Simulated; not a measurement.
# CoSi2: relaxing cell and atoms

The task, for CoSi2: 4 runs in a chain (relaxing cell and atoms).

Method: DFT PBE, scalar-relativistic, plane waves, PAW.

## 1. The system as given

The structure is cubic, space group Fm-3m (No. 225). Conventional cell: a = 5.365 Å, b = 5.365 Å, c = 5.365 Å, α = 90.00°, β = 90.00°, γ = 90.00°. Si (site symmetry -43m) is surrounded by 4 Co at 2.32 Å. Around Co (site symmetry m-3m) lie 8 Si at 2.32 Å.

Structure file:

```
Si Co
1.0
     3.79363    0.00000    0.00000
    -1.89681    3.28538    0.00000
     0.00000    0.00000    9.29245
Si Co
6 3
Cartesian
  1.8968 1.0951 0.7744
  0.0000 2.1903 2.3231
  0.0000 0.0000 3.8719
  1.8968 1.0951 5.4206
  0.0000 2.1903 6.9693
  0.0000 0.0000 8.5181
  0.0000 0.0000 1.5487
  0.0000 2.1903 4.6462
  1.8968 1.0951 7.7437
```

## 2. Relaxing cell and atoms: CoSi2, no spin

The input, input.yaml:

```yaml
crystal:
  lattice:
    - [3.7936278811, 0.0, 0.0]
    - [-1.8968139405, 3.2853781175, 0.0]
    - [0.0, 0.0, 9.2924525826]
  atoms:
    - { symbol: Si, position: [0.6666666667, 0.3333333333, 0.0833333333] }
    - { symbol: Co, position: [0.0, 0.0, 0.1666666667] }
    - { symbol: Si, position: [0.3333333333, 0.6666666667, 0.25] }
    - { symbol: Si, position: [0.0, 0.0, 0.4166666667] }
    - { symbol: Co, position: [0.3333333333, 0.6666666667, 0.5] }
    - { symbol: Si, position: [0.6666666667, 0.3333333333, 0.5833333333] }
    - { symbol: Si, position: [0.3333333333, 0.6666666667, 0.75] }
    - { symbol: Co, position: [0.6666666667, 0.3333333333, 0.8333333333] }
    - { symbol: Si, position: [0.0, 0.0, 0.9166666667] }
scf:
  occupations: { method: methfessel_paxton, width: 0.1 }
output:
  forces: true
  stress: true
  eigenvalues: true
  write_density: true
  write_potential: true
  elf: true
  volumetric_format: npy
kpoints:
  mp_grid: { grid: [18, 18, 6] }
hamiltonian:
  xc: pbe
relax:
  f_tol: 0.005
  adjacent_minimum: "off"
  cell: { stress_tol: 0.03 }
```

Launch:

```bash
$ dft run input.yaml --threads 4 --pin off --max-ram 10240MiB --backend cpu --events-out ev --progress --plain --runs-dir out
```

The program printed:

```text
Warning: RAYON_NUM_THREADS=4 ignored (pool sized by the plan → 4); use --threads N
Engine: dft, x86_64-unknown-linux-gnu
Pseudopotentials: kind: paw
Pseudopotential: Si, paw, valence charge 4, recommended cutoff 420 eV (normal), Si.paw
Pseudopotential: Co, paw, valence charge 17, recommended cutoff 420 eV (normal), Co.paw
Functional definition: PBE
  parameter kappa = 0.804
  parameter beta = 0.06672455060314922
  exchange = pbe_x(kappa = kappa, mu = beta*pi^2/3)
  correlation = pbe_c(beta = beta)
Crystal: 9 atoms, lattice volume = 115.817 Å³
Basis set: ecut = 420 eV, 2287 PW (Γ), exchange–correlation on 54×54×128 points (8 copies of the dense FFT grid, shifted against one another)
Bands: 47, of which v1, the nominal top of the filled ones, is band 38 counted from 1 (37 counted from 0)
Symmetry: 36 space group operations
Space group: Fm-3m (ITA 225), of the structure as read, at distance tolerance 4.9e-5 Å
k-points: 202 of 1944
Non-local potential: Si, projectors of the file, l = 0: 2, l = 1: 2, l = 2: 2
Non-local potential: Co, projectors of the file, l = 0: 3, l = 1: 2, l = 2: 3, l = 3: 1
PAW form: soft (Blöchl's): semilocal exchange-correlation on the pseudo side does not see the compensation charge
PAW one-centre angular grid: Si, 110 points (default); XC on 64 Gauss nodes
PAW one-centre angular grid: Co, 590 points (default); XC on 64 Gauss nodes
Initial density: superposition of atomic densities (neutral atoms: chi_scale 0, normalization atom), corrected by the library's trained network
Initial wavefunctions: pseudopotential atomic-orbital guess
Functional: x = pbe(κ = 0.804, μ = 0.2195149727645171), c = pbe(β = 0.06672455060314922)
SCF iter   1: F=—  HF=-19197.524732 eV  |F-HF|=—  |Δ(HF+E_count)|=         —  Δρ=5.25e-3  dr2=3.20e-2  ethr=1.77e-3  ⟨swp⟩=7.4  Hψ=40000  notcnv=0  defer=50
preconditioner: auto → Kerker (q_TF=auto, 2.538 Å⁻¹)  [metal: Δε(μ)=0.002 eV  Ē_g=7.118 eV  σ=0.100 eV  W_gap=0.02  n_scr=36 (ndim 8)  ℏωp=24.6 eV  f_vac=0.003  D(μ)=2.74/eV (n_scr^D=24)]
SCF iter   2: F=—  HF=-19197.523937 eV  |F-HF|=—  |Δ(HF+E_count)|=   7.95e-4  S|Δr|=    0.00e0  Δρ=3.71e-3  dr2=1.82e-2  ethr=4.27e-5  ⟨swp⟩=1.9  Hψ=12817  notcnv=0  defer=66
SCF iter   3: F=—  HF=-19197.524691 eV  |F-HF|=—  |Δ(HF+E_count)|=   7.54e-4  S|Δr|=    0.00e0  Δρ=4.59e-3  dr2=1.57e-2  ethr=2.43e-5  ⟨swp⟩=2.0  Hψ=12871  notcnv=0  defer=66
SCF iter   4: F=—  HF=-19197.523560 eV  |F-HF|=—  |Δ(HF+E_count)|=   1.13e-3  S|Δr|=    0.00e0  Δρ=1.99e-3  dr2=3.18e-3  ethr=2.10e-5  ⟨swp⟩=1.0  Hψ=8886  notcnv=0  defer=66
SCF iter   5: F=—  HF=-19197.523407 eV  |F-HF|=—  |Δ(HF+E_count)|=   1.53e-4  S|Δr|=    0.00e0  Δρ=8.69e-4  dr2=6.13e-4  ethr=4.24e-6  ⟨swp⟩=1.0  Hψ=8886  notcnv=0  defer=66
SCF iter   6: F=—  HF=-19197.523371 eV  |F-HF|=—  |Δ(HF+E_count)|=   3.59e-5  S|Δr|=    0.00e0  Δρ=1.10e-4  dr2=1.19e-5  ethr=8.18e-7  ⟨swp⟩=2.1  Hψ=10952  notcnv=0  defer=66
SCF iter   7: F=—  HF=-19197.523328 eV  |F-HF|=—  |Δ(HF+E_count)|=   4.35e-5  S|Δr|=    0.00e0  Δρ=3.56e-5  dr2=1.21e-6  ethr=1.58e-8  ⟨swp⟩=2.0  Hψ=13984  notcnv=0  defer=66
SCF iter   8: F=-19197.523328 eV  HF=-19197.523328 eV  |F-HF|=4.66e-8  |Δ(HF+E_count)|=   2.04e-9  S|Δr|=    0.00e0  Δρ=8.40e-6  dr2=5.10e-8  ethr=1.33e-10  ⟨swp⟩=13.0  Hψ=69437  notcnv=0
SCF 1 converged in 8 iterations: F = -19197.523328 eV  dr2 = 5.10e-8
relax step   1: F+E_penalty+E_count = -19197.52332781 eV  Δ(F+E_penalty+E_count) = +0.000e0 eV  max|allowed force component| = 1.067e-2 eV/Å  Δτ_max = 0.0000 Å  P = -0.539 GPa  Ω = 115.817 Å³  (8 SCF iters, dr2 threshold 1.00e-7 eV, accepted)
Crystal: 9 atoms, lattice volume = 115.610 Å³
Basis set: ecut = 420 eV, 2263 PW (Γ), exchange–correlation on 54×54×128 points (8 copies of the dense FFT grid, shifted against one another)
Initial density: handed on by an earlier stage of this run
Initial wavefunctions: those handed on with the density
iter 1 solved again at ethr=3.01e-8 eV; its pass at ethr=3.10e-3 eV (dr2=2.26e-5 eV) is discarded
SCF iter   1: F=—  HF=-19197.523997 eV  |F-HF|=—  |Δ(HF+E_count)|=         —  Δρ=1.55e-4  dr2=2.37e-5  ethr=3.01e-8  ⟨swp⟩=2.4  Hψ=42305  notcnv=0
preconditioner: auto → Kerker (q_TF=auto, 2.538 Å⁻¹)  [metal: Δε(μ)=0.003 eV  Ē_g=7.140 eV  σ=0.100 eV  W_gap=0.02  n_scr=36 (ndim 8)  ℏωp=24.7 eV  f_vac=0.000  D(μ)=2.71/eV (n_scr^D=24)]
SCF iter   2: F=—  HF=-19197.523948 eV  |F-HF|=—  |Δ(HF+E_count)|=   4.83e-5  S|Δr|=    0.00e0  Δρ=9.15e-5  dr2=1.27e-5  ethr=3.01e-8  ⟨swp⟩=1.0  Hψ=9494  notcnv=0
SCF iter   3: F=—  HF=-19197.523946 eV  |F-HF|=—  |Δ(HF+E_count)|=   2.14e-6  S|Δr|=    0.00e0  Δρ=3.74e-5  dr2=2.95e-6  ethr=1.69e-8  ⟨swp⟩=1.0  Hψ=9494  notcnv=0
SCF iter   4: F=-19197.523946 eV  HF=-19197.523946 eV  |F-HF|=1.55e-8  |Δ(HF+E_count)|=   2.68e-7  S|Δr|=    0.00e0  Δρ=1.02e-5  dr2=1.61e-7  ethr=1.06e-9  ⟨swp⟩=7.4  Hψ=64436  notcnv=0
the search or the solves at the SCF's close seem to have found levels that the self-consistency loop had missed (the run counts 1). By its estimate they hold under 1e-12 electrons; where the run keeps them, the occupations were computed again with them
SCF 2 converged in 4 iterations: F = -19197.523946 eV  dr2 = 1.61e-7
relax step   2: F+E_penalty+E_count = -19197.52394592 eV  Δ(F+E_penalty+E_count) = -6.181e-4 eV  max|allowed force component| = 8.005e-3 eV/Å  Δτ_max = 0.0006 Å  P = -0.219 GPa  Ω = 115.610 Å³  energy of the carried Pulay correction = +9.029e-5 eV  (4 SCF iters, dr2 threshold 7.92e-7 eV, accepted)
Crystal: 9 atoms, lattice volume = 115.463 Å³
iter 1 solved again at ethr=2.13e-8 eV; its pass at ethr=3.10e-3 eV (dr2=1.60e-5 eV) is discarded
SCF iter   1: F=—  HF=-19197.524182 eV  |F-HF|=—  |Δ(HF+E_count)|=         —  Δρ=1.23e-4  dr2=1.57e-5  ethr=2.13e-8  ⟨swp⟩=2.4  Hψ=42244  notcnv=0
preconditioner: auto → Kerker (q_TF=auto, 2.539 Å⁻¹)  [metal: Δε(μ)=0.008 eV  Ē_g=7.149 eV  σ=0.100 eV  W_gap=0.07  n_scr=36 (ndim 8)  ℏωp=24.7 eV  f_vac=0.000  D(μ)=2.70/eV (n_scr^D=24)]
SCF iter   2: F=—  HF=-19197.524135 eV  |F-HF|=—  |Δ(HF+E_count)|=   4.66e-5  S|Δr|=    0.00e0  Δρ=7.51e-5  dr2=8.21e-6  ethr=2.09e-8  ⟨swp⟩=1.0  Hψ=9494  notcnv=0
SCF iter   3: F=—  HF=-19197.524134 eV  |F-HF|=—  |Δ(HF+E_count)|=   1.19e-6  S|Δr|=    0.00e0  Δρ=2.26e-5  dr2=9.48e-7  ethr=1.09e-8  ⟨swp⟩=1.7  Hψ=12346  notcnv=0
SCF iter   4: F=—  HF=-19197.524134 eV  |F-HF|=—  |Δ(HF+E_count)|=   6.32e-8  S|Δr|=    0.00e0  Δρ=8.92e-6  dr2=1.21e-7  ethr=1.61e-10  ⟨swp⟩=7.3  Hψ=62999  notcnv=0
SCF iter   5: F=-19197.524134 eV  HF=-19197.524134 eV  |F-HF|=3.38e-8  |Δ(HF+E_count)|=   5.97e-8  S|Δr|=    0.00e0  Δρ=8.39e-6  dr2=6.56e-8  ethr=1.61e-10  ⟨swp⟩=8.0  Hψ=55124  notcnv=0
SCF 3 converged in 5 iterations: F = -19197.524134 eV  dr2 = 6.56e-8
relax step   3: F+E_penalty+E_count = -19197.52413420 eV  Δ(F+E_penalty+E_count) = -1.883e-4 eV  max|allowed force component| = 2.959e-3 eV/Å  Δτ_max = 0.0009 Å  P = +0.008 GPa  Ω = 115.463 Å³  energy of the carried Pulay correction = +1.544e-4 eV  (5 SCF iters, dr2 threshold 1.21e-7 eV, accepted)
Initial wavefunctions: pseudopotential atomic-orbital guess (no wavefunctions were taken with the density)
iter 1 solved again at ethr=4.37e-6 eV; its pass at ethr=3.10e-3 eV (dr2=3.28e-3 eV) is discarded
SCF iter   1: F=—  HF=-19197.524025 eV  |F-HF|=—  |Δ(HF+E_count)|=         —  Δρ=9.26e-6  dr2=3.62e-8  ethr=4.37e-6  ⟨swp⟩=2.9  Hψ=60023  notcnv=0
eigensolver tolerance schedule: the retry pair's looser diagonalisation over-reported the residual by 90656.34 of it (diagonalisation noise at an unbounded share of the residual, at the tolerance the schedule requests for it); recorded, not acted on — ethr = c·dr2/N_el stays at c = 1.0e-1
SCF iter   2: F=—  HF=-19197.523980 eV  |F-HF|=—  |Δ(HF+E_count)|=   4.58e-5  S|Δr|=    0.00e0  Δρ=5.91e-6  dr2=1.57e-8  ethr=4.82e-11  ⟨swp⟩=3.6  Hψ=24337  notcnv=0
SCF iter   3: F=—  HF=-19197.523980 eV  |F-HF|=—  |Δ(HF+E_count)|=   6.30e-9  S|Δr|=    0.00e0  Δρ=1.78e-6  dr2=3.95e-9  ethr=2.09e-11  ⟨swp⟩=2.3  Hψ=12550  notcnv=0
SCF iter   4: F=—  HF=-19197.523980 eV  |F-HF|=—  |Δ(HF+E_count)|=   1.98e-9  S|Δr|=    0.00e0  Δρ=5.96e-7  dr2=6.67e-10  ethr=5.27e-12  ⟨swp⟩=2.6  Hψ=15910  notcnv=0
SCF iter   5: F=—  HF=-19197.523980 eV  |F-HF|=—  |Δ(HF+E_count)|=  4.33e-10  S|Δr|=    0.00e0  Δρ=2.04e-7  dr2=6.68e-11  ethr=1.00e-12  ⟨swp⟩=2.1  Hψ=13393  notcnv=0
SCF iter   6: F=-19197.523980 eV  HF=-19197.523980 eV  |F-HF|=1.46e-11  |Δ(HF+E_count)|=  5.46e-11  S|Δr|=    0.00e0  Δρ=1.60e-7  dr2=2.34e-11  ethr=1.00e-12  ⟨swp⟩=7.6  Hψ=44635  notcnv=0
SCF 4 converged in 6 iterations: F = -19197.523980 eV  dr2 = 2.34e-11
relax step   4: F+E_penalty+E_count = -19197.52397959 eV  Δ(F+E_penalty+E_count) = +1.546e-4 eV  max|allowed force component| = 2.968e-3 eV/Å  Δτ_max = 0.0000 Å  P = +0.006 GPa  Ω = 115.463 Å³  stress off target by 1.03e-2 GPa  SCF on the basis re-selected at this cell (its energy is not comparable with the rows above)  (6 SCF iters)
basis re-selected at this cell: Δ(F+E_penalty+E_count) = +1.546e-4 eV, ΔP = -0.002 GPa vs the last step (what re-selecting the basis moved, of the pressure what is left beyond the Pulay correction that the steps carried, after the strain that the cell walked since its last selection, with what the two solves' SCF thresholds leave and, on support functions, any second-order correction that the steps lacked; it is no measure of the basis error at this ecutwfc). This SCF's stress stands 1.03e-2 GPa from its target on what of the cell is left free (relax.cell.stress_tol is 3.00e-2 GPa) and its largest allowed force component is 2.97e-3 eV/Å (relax.f_tol is 5.00e-3 eV/Å): within both
SCF converged after 6 iterations
Stability not checked: this state was not tested for a lower state beside it, because cold or Methfessel-Paxton smearing, or corrected tetrahedra, fill the levels in a way that the test cannot read (fill_not_monotonic; see scf.lower_state_search)
Free energy (F): -19197.523980 eV
Harris-Foulkes:  -19197.523980 eV  (|F-HF|=1.46e-11)
Internal energy: -19197.525282 eV  (E = F + TS)
E sigma→0 (E₀):  -19197.524305 eV
Entropy (-TS):   0.001302 eV (0.145 meV/atom)
Fermi energy:    12.852993 eV
--- Per-component energies (eV) ---
  E_band       = -854.473117
  E_kinetic    = 1642.093055
  E_local      = -12295.109595  (includes V_loc(G=0)·N_el)
  E_nonlocal   = 1503.601270
  E_hartree    = 5349.111768
  E_xc         = -822.118760
  E_vxc        = -915.528865  (∫ρ·V_xc dr)
  E_paw        = -7624.238968  (= ΣΔE_a)
  E_vpaw       = -1487.752295  (= ΣTr[D̂ρ^β])
  E_aug_tail   = 0.000473  (compensation charges beyond the density's cutoff)
  E_ewald      = -6950.864524
  E_smearing   = 0.001302  (= −TS)
  E_closure    = 0.000000  (closes the sum)
  Σ components = -19197.523980   (vs F -19197.523980, Δ=0.00e0)
--- Forces (eV/Å), atoms counted from 1 ---
  atom   1  Si     0.00000000     0.00000000     0.00296809
  atom   2  Co    -0.00000000     0.00000000     0.00000000
  atom   3  Si     0.00000000    -0.00000000    -0.00296809
  atom   4  Si     0.00000000     0.00000000     0.00296809
  atom   5  Co     0.00000000    -0.00000000     0.00000000
  atom   6  Si    -0.00000000    -0.00000000    -0.00296809
  atom   7  Si    -0.00000000     0.00000000     0.00296809
  atom   8  Co     0.00000000    -0.00000000     0.00000000
  atom   9  Si     0.00000000    -0.00000000    -0.00296809
  max |Σ_I F_I| component: 7.40e-17 eV/Å
--- Stress (GPa, compression-positive) ---
        0.004249      -0.000000       0.000000
       -0.000000       0.004249       0.000000
       -0.000000       0.000000       0.010339
  P = ⅓ Tr σ = 0.0063 GPa (0.063 kbar)
--- Band table (eV; the first three rows and the last of 202) ---
  k-point 0: bands = ["-81.8973", "-81.8973", "-81.8973", "-45.2155", "-45.2155", "-45.2137", "-45.2117", "-45.2117", "-45.2117", "-45.2117", "-45.2114", "-45.2114", "-0.2720", "1.3732", "1.3732", "5.6892", "5.6892", "8.7748", "8.7748", "8.7795", "9.1783", "9.1783", "9.1783", "9.1783", "10.8794", "10.8794", "10.8794", "10.8794", "10.9545", "10.9545", "11.2533", "11.2533", "13.3033", "13.3033", "13.3033", "13.3033", "13.5888", "15.4301", "15.4301", "16.2689", "16.2689", "16.2781", "16.2781", "16.2828", "16.2900", "16.4740", "16.4740"]
  k-point 1: bands = ["-81.8973", "-81.8973", "-81.8973", "-45.2158", "-45.2151", "-45.2138", "-45.2117", "-45.2117", "-45.2116", "-45.2116", "-45.2114", "-45.2114", "-0.2251", "0.8811", "1.9396", "4.9001", "6.4621", "8.6596", "8.7917", "8.7917", "9.0999", "9.0999", "9.2318", "9.2318", "10.8184", "10.8184", "10.9316", "10.9397", "10.9397", "11.0035", "11.0035", "11.7163", "12.8601", "12.8601", "13.6476", "13.7909", "13.7909", "15.2350", "15.2877", "15.5112", "15.7702", "15.7702", "16.3582", "16.3582", "16.6503", "16.6503", "16.7939"]
  k-point 2: bands = ["-81.8973", "-81.8973", "-81.8973", "-45.2160", "-45.2147", "-45.2140", "-45.2118", "-45.2118", "-45.2116", "-45.2116", "-45.2114", "-45.2114", "-0.0846", "0.4711", "2.5603", "4.1366", "7.1828", "8.3225", "8.8405", "8.8405", "9.0071", "9.0071", "9.2602", "9.2602", "10.7432", "10.8164", "10.8164", "10.9006", "10.9006", "11.1569", "11.1569", "12.3215", "12.5122", "12.5122", "13.6211", "14.2937", "14.2937", "14.5792", "14.9366", "15.2820", "15.2820", "15.5255", "16.2932", "16.2932", "16.8936", "16.8936", "17.1731"]
  k-point 201: bands = ["-81.8973", "-81.8973", "-81.8973", "-45.2148", "-45.2148", "-45.2148", "-45.2129", "-45.2129", "-45.2129", "-45.2127", "-45.2127", "-45.2127", "4.0586", "4.0586", "4.0586", "4.3210", "4.3210", "4.3210", "7.6164", "7.6164", "7.6164", "7.8185", "7.8185", "7.8185", "10.1337", "10.1337", "10.1337", "10.6832", "10.6832", "10.6832", "11.0691", "11.0691", "11.0691", "11.6474", "11.6474", "11.6474", "12.2163", "12.2163", "12.2163", "15.8436", "15.8436", "15.8436", "16.4903", "16.4903", "16.4903", "19.6874", "19.6874"]
--- Relaxed structure (3 steps of the walk, 3 accepted, 1 SCFs on fresh bases) ---
  F+E_penalty+E_count = -19197.52397959 eV   max|allowed force component| = 2.968e-3 eV/Å   (the final SCF, on the basis selected at the relaxed cell)
  cell:  # Å, volume = 115.4633 Å³
    - [3.790748699500627, -2.88457038513797e-11, -4.2467499530206975e-30]
    - [-1.8953743497253324, 3.282884673144789, 4.829482948876889e-19]
    - [-7.383859493420723e-33, 1.3659840570987188e-18, 9.278194491135118]
  atoms:
    - { symbol: Si, position: [0.6666666666666665, 0.3333333333333333, 0.0834928984101667] }
    - { symbol: Co, position: [1.8055593228630336e-35, -3.611118645726067e-35, 0.16666666666666666] }
    - { symbol: Si, position: [0.3333333333333332, 0.6666666666666664, 0.24984043492316657] }
    - { symbol: Si, position: [-1.446446736471415e-20, -2.8928934729808404e-20, 0.41682623174350003] }
    - { symbol: Co, position: [0.3333333333333332, 0.6666666666666664, 0.5] }
    - { symbol: Si, position: [0.6666666666666665, 0.3333333333333333, 0.5831737682564998] }
    - { symbol: Si, position: [0.3333333333333332, 0.6666666666666664, 0.7501595650768333] }
    - { symbol: Co, position: [0.6666666666666665, 0.3333333333333333, 0.8333333333333333] }
    - { symbol: Si, position: [1.4464467364713968e-20, 2.8928934729808356e-20, 0.9165071015898333] }
```

It took 50 s on 4 threads of Intel Xeon 6975P-C (Granite Rapids), shared host; peak memory 1.1 GiB.

Step by step:

| step | energy from step 1 (eV/cell) | largest force component (eV/Å) | pressure (GPa) | volume (Å³) |
| --- | --- | --- | --- | --- |
| 1 | 0.0000 | 0.0107 | -0.54 | 115.82 |
| 2 | -0.0006 | 0.0080 | -0.22 | 115.61 |
| 3 | -0.0008 | 0.0030 | 0.01 | 115.46 |
| 4 | -0.0007 | 0.0030 | 0.01 | 115.46 |

Step 1 is the start. Step 4 repeats the geometry before it on a plane-wave basis chosen anew for that cell, so its energy need not be comparable with the rows above.

|  | before | after | change |
| --- | --- | --- | --- |
| a (Å) | 3.794 | 3.791 | -0.1 % |
| b (Å) | 3.794 | 3.791 | -0.1 % |
| c (Å) | 9.292 | 9.278 | -0.2 % |
| volume (Å³/atom) | 12.87 | 12.83 | -0.3 % |
| shortest distance (Å) | 2.323 | 2.321 | -0.1 % |
| space group (0.01 Å) | Fm-3m | Fm-3m | same |

Density in a lattice plane of the grid's cell (edges 3.79 and 9.28 Å, at 0.000 of the third edge), which holds Co and Si.

Ten even steps from ' ' (0.03 e/Å³) to '@' (44.29 e/Å³):
```
                    
                    
                    
                    
                    
                    
                    
                    
                    
                    
                    
                    
                    
                    
                    
++..              ..
@@::              ::
                    
                    
                    
```
Columns run along the first of these edges and rows up along the second, over one cell in 10 and 20 even steps from the bottom left corner. Atoms in the plane (fractional): Co at (0.00, 0.17), Si at (1.00, 0.42), Si at (0.00, 0.92).

ELF in the same plane.

Ten even steps from ' ' (0.01) to '@' (0.97):
```
::::++++--::--++++::
--::****--::--****::
::++##++--::--++##++
--==++++======++++==
....::==******==::..
    ..--++**++--..  
    ..--++**++--..  
    ::==******==::  
::--====++++++====--
--++**++------++**++
::--****--::--****--
==::++++--::--++++::
++++**==--::--==**++
****++==------==++**
::..::==++==++==::..
%%**::--******--::**
@@##::--******--::##
--::::==++++++==::::
==========--========
####**==------==**##
```
Columns run along the first of these edges and rows up along the second, over one cell in 10 and 20 even steps from the bottom left corner. Atoms in the plane (fractional): Co at (0.00, 0.17), Si at (1.00, 0.42), Si at (0.00, 0.92).

Both are smooth fields of the valence electrons: close to the nuclei they are not physical.

Outside the cores ELF peaks at 0.76 on the Si–Co line, 0.9 Å from Si; 0.69 on the Si–Si line, 1.0 Å from Si.

(Part 1 of 4 ends here.)
